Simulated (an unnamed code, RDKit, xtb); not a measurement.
**Isomers of C3H7FO2Si, a sample narrowed down**

A sample of isomers of C3H7FO2Si is drawn. Aim: find which of them has the lowest free energy at 298.15 K, then its properties. The sample is small against all isomers, and the most stable one of this formula need not be in it.

The funnel: GFN2-xTB relaxations, single points with a density functional, relaxations at B3LYP/def2-SVP, harmonic vibrations (at GFN2-xTB), and a last energy at a higher level. All values are calculated.

## Step 1: Candidates

Isomers were taken from a list of plausible structures; this is a sample, not all of them. That gives 14 candidates.

| label | SMILES | spin |
| --- | --- | --- |
| c069 | FCO/C=C\O[SiH3] | singlet |
| c074 | CCOC(=O)[SiH2]F | singlet |
| c082 | C=CO[Si@H](F)OC | singlet |
| c083 | C=C(O[SiH3])OCF | singlet |
| c192 | O=C(CCF)O[SiH3] | singlet |
| c438 | O=C(O)C[C@H](F)[SiH3] | singlet |
| c461 | CO/C(=C\F)O[SiH3] | singlet |
| c477 | FC[C@@H]1CO[SiH2]O1 | singlet |
| c516 | C=C(OC)O[SiH2]F | singlet |
| c535 | O[SiH2]O[C@@H]1C[C@@H]1F | singlet |
| c604 | C[Si@]1(F)COCO1 | singlet |
| c716 | FC[SiH]1OCCO1 | singlet |
| c732 | O[SiH2]O/C=C/CF | singlet |
| c889 | CO[Si@H](O)/C=C\F | singlet |

Candidates are built by distance geometry, with a force field where one applies, in up to four conformers (letters a to d).

## Step 2: First filter: tight binding

All 40 starts are relaxed the same way. One of them, c604a (taken from a list of plausible isomers, embedded by distance geometry and MMFF94), in full:

start.xyz

```xyz
14
c604a
C     -0.245882     2.263467    -0.852396
C      1.574831    -0.177528    -1.053230
C     -0.022447    -1.583883    -1.981328
F     -0.311962     0.204680     1.036999
O      1.286607    -1.120433    -2.125006
O     -0.930236    -0.559436    -1.423298
Si    -0.028869     0.500847    -0.504127
H      0.408746     2.891312    -0.287573
H     -1.281051     2.596828    -0.620994
H     -0.173733     2.478749    -1.917299
H      2.112035    -0.759146    -0.220841
H      2.309820     0.532685    -1.358996
H     -0.101476    -2.435048    -1.283334
H     -0.407427    -1.886532    -2.939380
```

Started as:

```
$ xtb start.xyz --gfn 2 --opt
```

The program printed (excerpt; [...] marks lines left out):

```text
* xtb version 6.7.1
[...]
          :  # basis functions                  41          :
[...]
          :  # electrons                        42          :
[...]
          :  Hamiltonian                  GFN2-xTB          :
[...]
          :  net charge                          0          :
          :  unpaired electrons                  0          :
[...]
   *** convergence criteria satisfied after 12 iterations ***
[...]
   *** GEOMETRY OPTIMIZATION CONVERGED AFTER 18 ITERATIONS ***
[...]
   *** convergence criteria satisfied after 3 iterations ***
[...]
         ::                     SUMMARY                     ::
         :::::::::::::::::::::::::::::::::::::::::::::::::::::
         :: total energy             -24.677689935658 Eh    ::
         :: gradient norm              0.000490862472 Eh/a0 ::
         :: HOMO-LUMO gap              6.247547781314 eV    ::
         ::.................................................::
         :: SCC energy               -24.865518365634 Eh    ::
         :: -> isotropic ES            0.071679242676 Eh    ::
         :: -> anisotropic ES         -0.001631636563 Eh    ::
         :: -> anisotropic XC         -0.002005698607 Eh    ::
         :: -> dispersion             -0.008634293888 Eh    ::
         :: repulsion energy           0.187828429976 Eh    ::
         :: add. restraining           0.000000000000 Eh    ::
         :: total charge               0.000000000000 e     ::
         :::::::::::::::::::::::::::::::::::::::::::::::::::::
[...]
        21        2.0000           -0.4065663             -11.0632 (HOMO)
        22                         -0.1769731              -4.8157 (LUMO)
[...]
     #   Z          covCN         q      C6AA      α(0)
     1   6          3.653    -0.208    24.988     7.178
     2   6          3.616    -0.027    21.547     6.697
     3   6          3.840     0.221    17.127     5.887
     4   9          0.705    -0.259    11.877     4.069
     5   8          1.728    -0.340    19.697     5.992
     6   8          1.620    -0.375    20.388     6.094
     7  14          3.497     0.654    96.884    19.053
     8   1          0.925     0.051     2.307     2.375
     9   1          0.925     0.063     2.162     2.299
    10   1          0.925     0.064     2.148     2.292
    11   1          0.924     0.035     2.514     2.479
    12   1          0.925     0.050     2.316     2.380
    13   1          0.923     0.018     2.759     2.598
    14   1          0.924     0.051     2.309     2.376
[...]
     #   Z sym  total        # sym  WBO       # sym  WBO       # sym  WBO
 ---------------------------------------------------------------------------
     1   6      3.989 --     8      0.991    10      0.982     9      0.981
                             7      0.897
     2   6      3.920 --    12      0.984     5      0.981    11      0.975
                             7      0.833
     3   6      3.929 --     5      1.016     6      0.986    14      0.964
                            13      0.963
     4   9      1.197 --     7      1.068
     5   8      2.072 --     3      1.016     2      0.981
     6   8      2.243 --     7      1.083     3      0.986
     7  14      3.906 --     6      1.083     4      1.068     1      0.897
                             2      0.833
     8   1      0.997 --     1      0.991
     9   1      0.996 --     1      0.981
[...]
molecular dipole:
                 x           y           z       tot (Debye)
 q only:        0.147       0.691      -0.042
   full:        0.186       0.503      -0.202       1.457
molecular quadrupole (traceless):
[...]
          | TOTAL ENERGY              -24.677689935658 Eh   |
          | GRADIENT NORM               0.000490862472 Eh/α |
          | HOMO-LUMO GAP               6.247547781314 eV   |
           -------------------------------------------------
[...]
```

## Step 3: Distinct minima at GFN2-xTB

40 of the 40 relaxations converged; 2 ended on a minimum already found. 38 distinct structures remain, the lowest 22 here:

| label | start | SMILES after | spin | energy (kcal/mol) |
| --- | --- | --- | --- | --- |
| c082d | drawn | C=CO[Si@H](F)OC | singlet | 0.0 |
| c082c | drawn | C=CO[Si@H](F)OC | singlet | 0.8 |
| c082b | drawn | C=CO[Si@H](F)OC | singlet | 1.8 |
| c516a | drawn | C=C(OC)O[SiH2]F | singlet | 14.9 |
| c477b | drawn | FC[C@@H]1CO[SiH2]O1 | singlet | 15.3 |
| c516c | drawn | C=C(OC)O[SiH2]F | singlet | 16.2 |
| c477a | drawn | FC[C@@H]1CO[SiH2]O1 | singlet | 17.0 |
| c477c | drawn | FC[C@@H]1CO[SiH2]O1 | singlet | 17.7 |
| c516d | drawn | C=C(OC)O[SiH2]F | singlet | 17.8 |
| c604a | drawn | C[Si@]1(F)COCO1 | singlet | 24.0 |
| c604b | drawn | C[Si@]1(F)COCO1 | singlet | 24.5 |
| c716b | drawn | FC[SiH]1OCCO1 | singlet | 28.8 |
| c716a | drawn | FC[SiH]1OCCO1 | singlet | 30.7 |
| c732b | drawn | O[SiH2]O/C=C/CF | singlet | 31.0 |
| c732a | drawn | O[SiH2]O/C=C/CF | singlet | 32.7 |
| c732c | drawn | O[SiH2]O/C=C/CF | singlet | 33.1 |
| c732d | drawn | O[SiH2]O/C=C/CF | singlet | 33.3 |
| c535c | drawn | O[SiH2]O[C@@H]1C[C@@H]1F | singlet | 33.5 |
| c535a | drawn | O[SiH2]O[C@@H]1C[C@@H]1F | singlet | 33.7 |
| c535d | drawn | O[SiH2]O[C@@H]1C[C@@H]1F | singlet | 34.1 |
| c535b | drawn | O[SiH2]O[C@@H]1C[C@@H]1F | singlet | 34.9 |
| c192a | drawn | O=C(CCF)O[SiH3] | singlet | 37.2 |

## Step 4: Single points on the low minima

A choice of the minima (the low ones first, few conformers of a pattern, up to a cap) and the lowest that fell apart get a single point at r2SCAN-D4/def2-SVP on the tight-binding geometry, and one at HF/STO-3G for comparison. The lowest singlets are also tried as triplets at the same geometry (label ending in t). Within 30 kcal/mol but not screened, among others: c082b, c477c, c516d. The first, c082d:

input.yaml

```yaml
crystal:
  periodic: [false, false, false]
  atoms:
    - {symbol: C, position_ang: [0.300263, -2.463320, -0.567701]}
    - {symbol: C, position_ang: [-0.553783, -1.787270, 0.178125]}
    - {symbol: C, position_ang: [0.024047, 2.825774, 0.229667]}
    - {symbol: F, position_ang: [-2.844080, 0.415265, 1.205333]}
    - {symbol: O, position_ang: [-0.534269, -0.435836, 0.248719]}
    - {symbol: O, position_ang: [-1.108578, 2.093670, 0.598153]}
    - {symbol: Si, position_ang: [-1.259270, 0.630092, 1.225901]}
    - {symbol: H, position_ang: [0.257214, -3.534382, -0.620759]}
    - {symbol: H, position_ang: [1.056538, -1.962479, -1.145357]}
    - {symbol: H, position_ang: [-1.325002, -2.271476, 0.763196]}
    - {symbol: H, position_ang: [-0.827640, 0.488868, 2.602428]}
    - {symbol: H, position_ang: [0.655687, 2.250923, -0.449789]}
    - {symbol: H, position_ang: [-0.316393, 3.733061, -0.269893]}
    - {symbol: H, position_ang: [0.606657, 3.096025, 1.112853]}
basis:
  gaussian: {orbitals: def2-SVP}
hamiltonian: {xc: {name: r2SCAN}, dispersion: d4}
scf: {lower_state_search: "off"}
```

Started as:

```
$ dft run input.yaml --threads 4 --pin off --max-ram 7830MiB --events-out events.jsonl --progress --plain --runs-dir runs
```

The program printed (excerpt; [...] marks lines left out):

```text
Warning: RAYON_NUM_THREADS=4 ignored (pool sized by the plan → 4); use --threads N
Functional definition: r2SCAN
  name "r2SCAN"
[...]
1510 factors; their error is unknown
[...]
mean field -17900.34578951 eV, -657.8255744742 hartree, gradient 8.0e-6 eV, S^2 0.000000; 0 other end points of the search recorded, 0 dependent functions left out
reference -17900.34580129 eV, -657.8255749071 hartree; 32, 32 occupied and 105, 105 virtual orbitals, 1510 factors
Total energy: -17900.42307093 eV, -657.8284145141 hartree
Checks for a lower state left out: stability, starts, cluster_reference, orbital_swaps, neighbouring_geometries, increment
```

Run time: 1.7 s. Hardware: 4 threads of Arm Neoverse V1, shared host; peak memory 0.18 GiB.

Relative energies in kcal/mol, each column from its lowest structure that stays in one piece:

| label | SMILES | spin | GFN2-xTB | HF/STO-3G | r2SCAN-D4/def2-SVP |
| --- | --- | --- | --- | --- | --- |
| c082c | C=CO[Si@H](F)OC | singlet | 0.8 | 47.0 | 0.0 |
| c604a | C[Si@]1(F)COCO1 | singlet | 24.0 | 0.0 | 1.6 |
| c082d | C=CO[Si@H](F)OC | singlet | 0.0 | 47.3 | 1.7 |
| c604b | C[Si@]1(F)COCO1 | singlet | 24.5 | 0.4 | 1.9 |
| c516c | C=C(OC)O[SiH2]F | singlet | 16.2 | 52.8 | 26.1 |
| c516a | C=C(OC)O[SiH2]F | singlet | 14.9 | 52.5 | 26.8 |
| c477a | FC[C@@H]1CO[SiH2]O1 | singlet | 17.0 | 24.7 | 35.8 |
| c477b | FC[C@@H]1CO[SiH2]O1 | singlet | 15.3 | 24.6 | 36.0 |
| c716b | FC[SiH]1OCCO1 | singlet | 28.8 | 19.3 | 39.9 |
| c082ct | C=CO[Si@H](F)OC | triplet | – | – | 96.9 |
| c604at | C[Si@]1(F)COCO1 | triplet | – | – | 165.1 |

Measured from c082c, GFN2-xTB misplaces c604b by 22 kcal/mol against r2SCAN-D4/def2-SVP, so minima dropped on its energies alone could hide the lowest isomer.

## Step 5: Relaxing the best candidates

3 candidates are relaxed at B3LYP/def2-SVP (chosen among the lowest in one piece, one conformer a pattern). The first, c082c:

input.yaml

```yaml
crystal:
  periodic: [false, false, false]
  atoms:
    - {symbol: C, position_ang: [-0.769794, -0.687339, 1.513752]}
    - {symbol: C, position_ang: [0.089773, -0.443278, 0.541789]}
    - {symbol: C, position_ang: [-0.178642, -2.941227, -3.323940]}
    - {symbol: F, position_ang: [1.346028, 0.080158, -2.379791]}
    - {symbol: O, position_ang: [0.298184, -1.320456, -0.469800]}
    - {symbol: O, position_ang: [1.008773, -2.543800, -2.689065]}
    - {symbol: Si, position_ang: [1.378232, -1.370104, -1.672332]}
    - {symbol: H, position_ang: [-0.928680, 0.027076, 2.298724]}
    - {symbol: H, position_ang: [-1.335083, -1.601835, 1.545175]}
    - {symbol: H, position_ang: [0.665829, 0.472257, 0.491341]}
    - {symbol: H, position_ang: [2.739526, -1.651811, -1.300826]}
    - {symbol: H, position_ang: [0.002760, -3.915494, -3.778922]}
    - {symbol: H, position_ang: [-0.452228, -2.222970, -4.099377]}
    - {symbol: H, position_ang: [-0.995358, -3.020273, -2.604996]}
basis:
  gaussian:
    orbitals: def2-SVP
hamiltonian:
  xc: {name: B3LYP}
scf:
  lower_state_search: "off"
total_charge: 0
relax:
  f_tol: 0.006
```

Started as:

```
$ dft run input.yaml --threads 4 --pin off --max-ram 7830MiB --events-out events.jsonl --progress --plain --runs-dir runs
```

The program printed (excerpt; [...] marks lines left out):

```text
Warning: RAYON_NUM_THREADS=4 ignored (pool sized by the plan → 4); use --threads N
[...]
Functional definition: B3LYP
  name "B3LYP"
[...]
1462 factors; integrals over basis functions are off by at most 4.6e-4 eV
[...]
mean field -17906.93271349 eV, -658.0676394659 hartree, gradient 6.8e-6 eV, S^2 0.000000; 0 other end points of the search recorded, 0 dependent functions left out
[...]
reference -17906.93299494 eV, -658.0676498088 hartree; 32, 32 occupied and 105, 105 virtual orbitals, 1462 factors
relax step   1: F+E_penalty+E_count = -17906.93271349 eV  Δ(F+E_penalty+E_count) = +0.000e0 eV  max|allowed force component| = 8.250e-1 eV/Å  Δτ_max = 0.0000 Å  (15 SCF iters, accepted)
[...]
relax step   5: F+E_penalty+E_count = -17907.06362116 eV  Δ(F+E_penalty+E_count) = -7.465e-3 eV  max|allowed force component| = 1.748e-1 eV/Å  Δτ_max = 0.1104 Å  (20 SCF iters, accepted)
[...]
Atom 5 at     1.081169    -2.575616    -2.755487 Å, force    -0.004288    -0.002001     0.000021 eV/Å
Atom 6 at     1.521676    -1.477994    -1.631482 Å, force    -0.002020    -0.001894    -0.001686 eV/Å
Atom 7 at    -1.113257     0.134963     2.090593 Å, force    -0.001039    -0.002280    -0.002469 eV/Å
Atom 8 at    -0.956442    -1.726027     1.861961 Å, force     0.001352     0.000066     0.002610 eV/Å
Atom 9 at     0.172869     0.511657     0.027836 Å, force     0.002891    -0.003328     0.002559 eV/Å
Atom 10 at     2.894918    -1.783540    -1.211161 Å, force     0.000102     0.002034     0.001049 eV/Å
Atom 11 at    -0.182826    -3.795505    -3.810931 Å, force    -0.000300     0.000195     0.000056 eV/Å
Atom 12 at    -0.490479    -2.046887    -4.020169 Å, force     0.000105     0.000909    -0.000017 eV/Å
Atom 13 at    -0.972974    -2.867059    -2.499805 Å, force     0.000051    -0.000783     0.000314 eV/Å
Dipole moment:    -0.173402    -0.077127    -0.055283 e Å
Checks for a lower state left out: stability, starts, cluster_reference, orbital_swaps, neighbouring_geometries, increment
```

It took 37 s on 4 threads of Arm Neoverse V1, shared host; peak memory 0.31 GiB.

Energy change by step (eV): 0.0000, -0.0944, -0.1191, -0.1234, -0.1309, -0.1348, -0.1373, -0.1366, -0.1377, -0.1394, -0.1405, -0.1408, -0.1410, -0.1412, -0.1413, -0.1413, -0.1414, -0.1414.

After the run. Bond lengths: C1–C2 1.333 Å, C2–O5 1.365 Å, C3–O6 1.417 Å, F4–Si7 1.625 Å, O5–Si7 1.660 Å, O6–Si7 1.632 Å, C1–H8 1.091 Å, C1–H9 1.092 Å, C2–H10 1.097 Å, Si7–H11 1.468 Å, C3–H12 1.100 Å, C3–H13 1.104 Å, C3–H14 1.103 Å. Some angles: C1–C2–O5 122.6°, C2–O5–Si7 129.9°, C3–O6–Si7 128.7°, F4–Si7–O5 105.9°, F4–Si7–O6 111.9°, O5–Si7–O6 109.1°, C1–C2–H10 122.3°, O5–C2–H10 115.1°, C2–C1–H8 119.7°, C2–C1–H9 121.3°.

## Step 6: The relaxed candidates

| label | spin | r2SCAN-D4/def2-SVP (kcal/mol) | B3LYP/def2-SVP, relaxed (kcal/mol) | time |
| --- | --- | --- | --- | --- |
| c082c | singlet | 0.0 | 0.0 | 37 s |
| c604a | singlet | 1.6 | 8.0 | 21 s |
| c516c | singlet | 26.1 | 27.6 | 28 s |

c082c: Bond lengths: C1–C2 1.333 Å, C2–O5 1.365 Å, C3–O6 1.417 Å, F4–Si7 1.625 Å, O5–Si7 1.660 Å, O6–Si7 1.632 Å, C1–H8 1.091 Å, C1–H9 1.092 Å, C2–H10 1.097 Å, Si7–H11 1.468 Å, C3–H12 1.100 Å, C3–H13 1.104 Å, C3–H14 1.103 Å. Some angles: C1–C2–O5 122.6°, C2–O5–Si7 129.9°, C3–O6–Si7 128.7°, F4–Si7–O5 105.9°, F4–Si7–O6 111.9°, O5–Si7–O6 109.1°, C1–C2–H10 122.3°, O5–C2–H10 115.1°, C2–C1–H8 119.7°, C2–C1–H9 121.3°.

c604a: Bond lengths: C2–O5 1.434 Å, C3–O5 1.406 Å, C3–O6 1.416 Å, C1–Si7 1.855 Å, C2–Si7 1.900 Å, F4–Si7 1.632 Å, O6–Si7 1.675 Å, C1–H8 1.102 Å, C1–H9 1.102 Å, C1–H10 1.101 Å, C2–H11 1.110 Å, C2–H12 1.100 Å, C3–H13 1.111 Å, C3–H14 1.101 Å. Some angles: C2–O5–C3 110.6°, O5–C2–Si7 101.6°, O5–C3–O6 110.1°, C3–O6–Si7 110.5°, C1–Si7–C2 121.9°, C1–Si7–F4 107.7°, C1–Si7–O6 112.7°, C2–Si7–F4 110.5°, C2–Si7–O6 92.5°, F4–Si7–O6 110.7°.

c516c: Bond lengths: C1–C2 1.342 Å, C2–O5 1.354 Å, C3–O5 1.414 Å, C2–O6 1.350 Å, F4–Si7 1.621 Å, O6–Si7 1.674 Å, C1–H8 1.088 Å, C1–H9 1.089 Å, C3–H10 1.097 Å, C3–H11 1.104 Å, C3–H12 1.104 Å, Si7–H13 1.479 Å, Si7–H14 1.478 Å. Some angles: C1–C2–O5 127.5°, C1–C2–O6 122.5°, O5–C2–O6 110.0°, C2–O5–C3 119.0°, C2–O6–Si7 127.6°, F4–Si7–O6 110.6°, C2–C1–H8 122.0°, C2–C1–H9 118.8°, O5–C3–H10 106.6°, O5–C3–H11 111.1°.

## Step 7: Harmonic analysis of the finalists

The lowest few in one piece go on as finalists. In this search the thermal terms come from GFN2-xTB at its own nearest minimum. The first, c082c:

start.xyz

```xyz
14
c082c
C     -0.743163    -0.713143     1.512821
C     -0.046613    -0.498167     0.396269
C     -0.206283    -2.825673    -3.291781
F      1.481064     0.038025    -2.215754
O      0.429662    -1.514129    -0.381179
O      1.081169    -2.575616    -2.755487
Si     1.521676    -1.477994    -1.631482
H     -1.113257     0.134963     2.090593
H     -0.956442    -1.726027     1.861961
H      0.172869     0.511657     0.027836
H      2.894918    -1.783540    -1.211161
H     -0.182826    -3.795505    -3.810931
H     -0.490479    -2.046887    -4.020169
H     -0.972974    -2.867059    -2.499805
```

Started as:

```
$ xtb start.xyz --gfn 2 --ohess tight
```

The program printed (excerpt; [...] marks lines left out):

```text
* xtb version 6.7.1
[...]
          :  # basis functions                  41          :
[...]
          :  # electrons                        42          :
[...]
          :  Hamiltonian                  GFN2-xTB          :
[...]
          :  net charge                          0          :
          :  unpaired electrons                  0          :
[...]
   *** convergence criteria satisfied after 12 iterations ***
[...]
   *** GEOMETRY OPTIMIZATION CONVERGED AFTER 37 ITERATIONS ***
[...]
   *** convergence criteria satisfied after 3 iterations ***
[...]
         ::                     SUMMARY                     ::
         :::::::::::::::::::::::::::::::::::::::::::::::::::::
         :: total energy             -24.714525635369 Eh    ::
         :: gradient norm              0.000182721196 Eh/a0 ::
         :: HOMO-LUMO gap              5.195963894314 eV    ::
         ::.................................................::
         :: SCC energy               -24.945736831626 Eh    ::
         :: -> isotropic ES            0.063217889384 Eh    ::
         :: -> anisotropic ES          0.001033552440 Eh    ::
         :: -> anisotropic XC          0.003652282513 Eh    ::
         :: -> dispersion             -0.008219135253 Eh    ::
         :: repulsion energy           0.231211196257 Eh    ::
         :: add. restraining           0.000000000000 Eh    ::
         :: total charge              -0.000000000000 e     ::
         :::::::::::::::::::::::::::::::::::::::::::::::::::::
[...]
        21        2.0000           -0.4025993             -10.9553 (HOMO)
        22                         -0.2116512              -5.7593 (LUMO)
[...]
molecular dipole:
                 x           y           z       tot (Debye)
 q only:       -0.243      -0.364       0.270
   full:       -0.401      -0.315       0.266       1.461
molecular quadrupole (traceless):
[...]
          | TOTAL ENERGY              -24.714525635372 Eh   |
          | TOTAL ENTHALPY            -24.605259206358 Eh   |
          | TOTAL FREE ENERGY         -24.651947877459 Eh   |
          | GRADIENT NORM               0.000182641073 Eh/α |
[...]
```

## Step 8: Thermal terms of the finalists

As xtb prints them, at 298.15 K, with its own treatment of low modes:

| label | SMILES | spin | lowest mode (cm⁻¹) | zero-point (kcal/mol) | G − E (kcal/mol) |
| --- | --- | --- | --- | --- | --- |
| c082c | C=CO[Si@H](F)OC | singlet | 40 | 61.8 | 39.3 |
| c604a | C[Si@]1(F)COCO1 | singlet | 84 | 64.4 | 43.6 |
| c516c | C=C(OC)O[SiH2]F | singlet | 45 | 60.7 | 39.3 |

## Step 9: The final energy

Each finalist gets a single point at CCSD(T)/def2-SVP + MP2/def2-TZVPP - MP2/def2-SVP.

c082c, CCSD(T)/def2-SVP:

input.yaml

```yaml
crystal:
  periodic: [false, false, false]
  atoms:
    - {symbol: C, position_ang: [-0.743163, -0.713143, 1.512821]}
    - {symbol: C, position_ang: [-0.046613, -0.498167, 0.396269]}
    - {symbol: C, position_ang: [-0.206283, -2.825673, -3.291781]}
    - {symbol: F, position_ang: [1.481064, 0.038025, -2.215754]}
    - {symbol: O, position_ang: [0.429662, -1.514129, -0.381179]}
    - {symbol: O, position_ang: [1.081169, -2.575616, -2.755487]}
    - {symbol: Si, position_ang: [1.521676, -1.477994, -1.631482]}
    - {symbol: H, position_ang: [-1.113257, 0.134963, 2.090593]}
    - {symbol: H, position_ang: [-0.956442, -1.726027, 1.861961]}
    - {symbol: H, position_ang: [0.172869, 0.511657, 0.027836]}
    - {symbol: H, position_ang: [2.894918, -1.783540, -1.211161]}
    - {symbol: H, position_ang: [-0.182826, -3.795505, -3.810931]}
    - {symbol: H, position_ang: [-0.490479, -2.046887, -4.020169]}
    - {symbol: H, position_ang: [-0.972974, -2.867059, -2.499805]}
basis:
  gaussian: {orbitals: def2-SVP}
correlation: {method: ccsd_t, frozen_orbitals: {O: 1, C: 1, H: 0, F: 1, Si: 5}}
```

Started as:

```
$ dft run input.yaml --threads 4 --pin off --max-ram 7830MiB --events-out events.jsonl --progress --plain --runs-dir runs
```

The program printed (excerpt; [...] marks lines left out):

```text
Warning: RAYON_NUM_THREADS=4 ignored (pool sized by the plan → 4); use --threads N
Functional definition: HF
  name "HF"
[...]
1349 factors; integrals over basis functions are off by at most 1.6e-3 eV
[...]
mean field -17837.61661117 eV, -655.5203196896 hartree, gradient 1.3e-6 eV, S^2 0.000000; 0 other end points of the search recorded, 0 dependent functions left out
11 core orbitals not correlated: weight in the atoms' cores, before any rotation towards them, 1.000 or more for the frozen orbitals, at most 0.000 for the correlated occupied ones
reference -17837.61661117 eV, -655.5203196896 hartree; 21, 21 occupied and 105, 105 virtual orbitals, 1349 factors
second order -28.45786540 eV of doubles, -0.00000000 eV of singles
cycle   1  -29.03480908 eV  change   -5.8e-1 eV  update   1.2e-1
[...]
cycle   9  -29.94005170 eV  change   -1.7e-6 eV  update   1.7e-5
perturbative correction -0.77621574 eV, -0.0285254023 hartree
Total energy: -17868.33287860 eV, -656.6491216977 hartree
```

Run time: 27 s. Hardware: 4 threads of Arm Neoverse V1, shared host; peak memory 1.1 GiB.

[end of part 1 of 2]
